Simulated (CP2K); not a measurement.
# C2H6NSi (SMILES [N]=CC[SiH3]): GFN1-xTB

Aim: the vertical electron affinity of C2H6NSi at GFN1-xTB, from 2 runs. The job is set up through an ASE script.

The results are computed with CP2K 2026.2.

2 further runs of the same task are left out: 2 set aside as unsound or not needed.

## 1. The molecule

C2H6NSi has 10 atoms, charge 0, and is taken as a doublet. SMILES: `[N]=CC[SiH3]`. The coordinates come from a GFN2-xTB relaxation.

Bond lengths: N1–C2 1.220 Å, C2–C3 1.502 Å, C3–Si4 1.914 Å, C2–H5 1.101 Å, C3–H6 1.090 Å, C3–H7 1.089 Å, Si4–H8 1.459 Å, Si4–H9 1.465 Å, Si4–H10 1.463 Å. Some angles: N1–C2–C3 127.6°, C2–C3–Si4 109.7°, N1–C2–H5 120.5°, C3–C2–H5 112.0°, C2–C3–H6 109.0°, C2–C3–H7 108.9°, Si4–C3–H6 110.2°, Si4–C3–H7 110.4°, C3–Si4–H8 109.3°, C3–Si4–H9 108.1°.

## 2. Energy and forces at GFN1-xTB

File molecule.xyz:

```xyz
10

N     -1.116690     0.480680    -2.135060
C     -0.663970     0.844300    -1.061680
C      0.575350     0.345840    -0.374370
Si     0.094560    -0.872990     1.020630
H     -1.184580     1.611640    -0.467420
H      1.118220     1.195840     0.038760
H      1.210640    -0.149100    -1.107830
H     -0.590990    -2.022380     0.440270
H     -0.779860    -0.168030     1.961250
H      1.337340    -1.265800     1.685450
```

File run.py:

```python
import numpy as np
from ase.io import read
from ase.calculators.cp2k import CP2K

atoms = read("molecule.xyz")
atoms.set_cell([18.5, 19.6, 20.1])
atoms.center()
inp = """
&FORCE_EVAL
    METHOD QUICKSTEP
    &DFT
        MULTIPLICITY 2
        UKS T
        &QS
            METHOD XTB
            EPS_DEFAULT 1.0E-10
            &XTB
                GFN_TYPE TBLITE
                &TBLITE
                    METHOD GFN1
                &END TBLITE
                CHECK_ATOMIC_CHARGES F
            &END XTB
        &END QS
        &POISSON
            PERIODIC NONE
            POISSON_SOLVER ANALYTIC
        &END POISSON
        &SCF
            SCF_GUESS ATOMIC
            EPS_SCF 1.0E-07
            MAX_SCF 150
            ADDED_MOS 8
            &DIAGONALIZATION
                ALGORITHM STANDARD
            &END DIAGONALIZATION
            &MIXING
                METHOD DIRECT_P_MIXING
                ALPHA 0.4
            &END MIXING
            &SMEAR ON
                METHOD FERMI_DIRAC
                ELECTRONIC_TEMPERATURE [K] 300
            &END SMEAR
        &END SCF
        &PRINT
            &MOMENTS
                PERIODIC F
                REFERENCE COM
                MAX_MOMENT 1
            &END MOMENTS
            &MO ON
                ENERGIES T
                OCCUPATION_NUMBERS T
                NDIGITS 6
                &EACH
                    QS_SCF 0
                &END EACH
                ADD_LAST NUMERIC
            &END MO
            &HIRSHFELD OFF
            &END HIRSHFELD
        &END PRINT
    &END DFT
    &SUBSYS
    &END SUBSYS
&END FORCE_EVAL
"""
calc = CP2K(command="cp2k.psmp -s", label="molecule", inp=inp, basis_set=None, basis_set_file=None, potential_file=None, pseudo_potential=None, xc=None, cutoff=None, max_scf=None, charge=None, uks=False,
            force_eval_method=None, print_level="LOW", poisson_solver=None, stress_tensor=False)
atoms.calc = calc
e = atoms.get_potential_energy()
f = atoms.get_forces()
print(f"energy = {e:.6f} eV")
print("forces (eV/angstrom):")
for s, v in zip(atoms.get_chemical_symbols(), f):
    print(f"{s:2s} {v[0]:10.5f} {v[1]:10.5f} {v[2]:10.5f}")
```

Launch:

```bash
$ OMP_NUM_THREADS=1 python run.py
```

Log:

```text
energy = -337.845260 eV
forces (eV/angstrom):
N    -0.38837   -0.46351   -1.08947
C     0.10463    0.72229    1.06827
C    -0.05310   -0.47321    0.30795
Si    0.01106    0.03675    0.07560
H    -0.07068    0.04460   -0.07920
H     0.16615    0.22200   -0.04301
H     0.24921    0.00890   -0.24077
H     0.07740    0.09841    0.11920
H     0.11004   -0.16655   -0.09348
H    -0.20634   -0.02969   -0.02509
```

molecule.out:

```text
CP2K| version string:                                       CP2K version 2026.2
 CP2K| Input file name                                              molecule.inp

[... 19 lines left out ...]
 *** WARNING in qs_kind_types.F:2330 :: Information provided in the input ***
[... 73 lines left out ...]
  Step     Update method      Time    Convergence         Total energy    Change
[... 23 lines left out ...]
  Repulsive potential energy:                                   0.15807418919886
[... 2 lines left out ...]
  Non-self consistent dispersion energy:                       -0.00315330726665
[... 4 lines left out ...]
  Total energy:                                               -12.41558538885504
[... 3 lines left out ...]
 TB_DIPOLE| Ref. Point [Bohr]      16.99701982      18.79492393      18.73913458
[... 2 lines left out ...]
 TB_DIPOLE| Derivative [a.u.]       0.00000000       0.00000000       0.00000000
[... 49 lines left out ...]
 -------------------------------------------------------------------------------
```

It took 0.99 s on 1 thread of Arm Neoverse V1, shared host.

## 3. The singlet anion, same level

molecule.xyz is that of step 2.

File cp2k_ase.py:

```python
import numpy as np
from ase.io import read
from ase.calculators.cp2k import CP2K

atoms = read("molecule.xyz")
atoms.set_cell([18.5, 19.6, 20.1])
atoms.center()
cp2k_input = """
&FORCE_EVAL
  METHOD QUICKSTEP
  &DFT
    CHARGE -1
    &QS
      METHOD XTB
      EPS_DEFAULT 1.0E-10
      &XTB
        GFN_TYPE TBLITE
        &TBLITE
          METHOD GFN1
        &END TBLITE
        CHECK_ATOMIC_CHARGES F
      &END XTB
    &END QS
    &POISSON
      PERIODIC NONE
      POISSON_SOLVER ANALYTIC
    &END POISSON
    &SCF
      SCF_GUESS ATOMIC
      EPS_SCF 1.0E-07
      MAX_SCF 150
      ADDED_MOS 4
      &DIAGONALIZATION
        ALGORITHM STANDARD
      &END DIAGONALIZATION
      &MIXING
        METHOD DIRECT_P_MIXING
        ALPHA 0.4
      &END MIXING
      &SMEAR ON
        METHOD FERMI_DIRAC
        ELECTRONIC_TEMPERATURE [K] 300
      &END SMEAR
    &END SCF
    ! extra output
    &PRINT
      &MOMENTS
        PERIODIC F
        REFERENCE COM
        MAX_MOMENT 1
      &END MOMENTS
      &MO ON
        ENERGIES T
        OCCUPATION_NUMBERS T
        NDIGITS 6
        &EACH
          QS_SCF 0
        &END EACH
        ADD_LAST NUMERIC
      &END MO
      &HIRSHFELD OFF
      &END HIRSHFELD
    &END PRINT
  &END DFT
  &SUBSYS
  &END SUBSYS
&END FORCE_EVAL
"""
calculator = CP2K(command="cp2k.psmp -s", label="molecule", inp=cp2k_input, basis_set=None, basis_set_file=None, potential_file=None, pseudo_potential=None, xc=None, cutoff=None, max_scf=None, charge=None, uks=False,
            force_eval_method=None, print_level="LOW", poisson_solver=None, stress_tensor=False)
atoms.calc = calculator
e = atoms.get_potential_energy()
f = atoms.get_forces()
print(f"energy = {e:.6f} eV")
print("forces (eV/angstrom):")
for s, v in zip(atoms.get_chemical_symbols(), f):
    print(f"{s:2s} {v[0]:10.5f} {v[1]:10.5f} {v[2]:10.5f}")
```

Launch:

```bash
$ OMP_NUM_THREADS=1 python cp2k_ase.py
```

Log:

```text
energy = -343.161590 eV
forces (eV/angstrom):
N     0.17232   -0.74466   -1.38815
C    -2.20460    1.19576   -0.27752
C     0.65726   -1.20101    1.15799
Si    0.64769    0.11217    0.14047
H     0.11423    0.46001    0.71954
H     0.36034    0.25447    0.06089
H     0.33268   -0.10898   -0.28186
H     0.35096    0.49760    0.26185
H     0.42463   -0.33161   -0.43324
H    -0.85551   -0.13376    0.04004
```

molecule.out:

```text
CP2K| version string:                                       CP2K version 2026.2
 CP2K| Input file name                                              molecule.inp

[... 19 lines left out ...]
 *** WARNING in qs_kind_types.F:2330 :: Information provided in the input ***
[... 65 lines left out ...]
  Step     Update method      Time    Convergence         Total energy    Change
[... 38 lines left out ...]
  Repulsive potential energy:                                   0.15807418919886
[... 2 lines left out ...]
  Non-self consistent dispersion energy:                       -0.00315330726665
[... 4 lines left out ...]
  Total energy:                                               -12.61095691831935
[... 3 lines left out ...]
 TB_DIPOLE| Ref. Point [Bohr]      16.99701982      18.79492393      18.73913458
[... 2 lines left out ...]
 TB_DIPOLE| Derivative [a.u.]       0.00000000       0.00000000       0.00000000
[... 38 lines left out ...]
 -------------------------------------------------------------------------------
```

Wall time 0.97 s (1 thread of Arm Neoverse V1, shared host).

## 4. Results

Level: GFN1-xTB.

| quantity | value |
| --- | --- |
| doublet C2H6NSi: total energy | -12.41559 Eh |
| doublet C2H6NSi: dipole moment (from atomic charges alone) | 2.46 D |
| doublet C2H6NSi: HOMO energy (highest over α and β) | -10.76 eV |
| doublet C2H6NSi: LUMO energy (lowest over α and β) | -9.62 eV |
| singlet anion: total energy | -12.61096 Eh |
| singlet anion: HOMO energy | -3.67 eV |
| singlet anion: LUMO energy | -2.99 eV |
| singlet anion: HOMO–LUMO gap | 0.68 eV |
| vertical electron affinity (to the singlet anion) | 5.316 eV |

**Reading.** At fixed nuclei the extra electron is bound by 5.32 eV (513 kJ/mol). A minimal valence basis can't be trusted even for the sign of an electron affinity. No empirical shift is applied, and without it xTB methods put this difference several eV too high. The dipole (doublet C2H6NSi) comes from point charges on the atoms alone, without atomic dipoles, so it is partial.
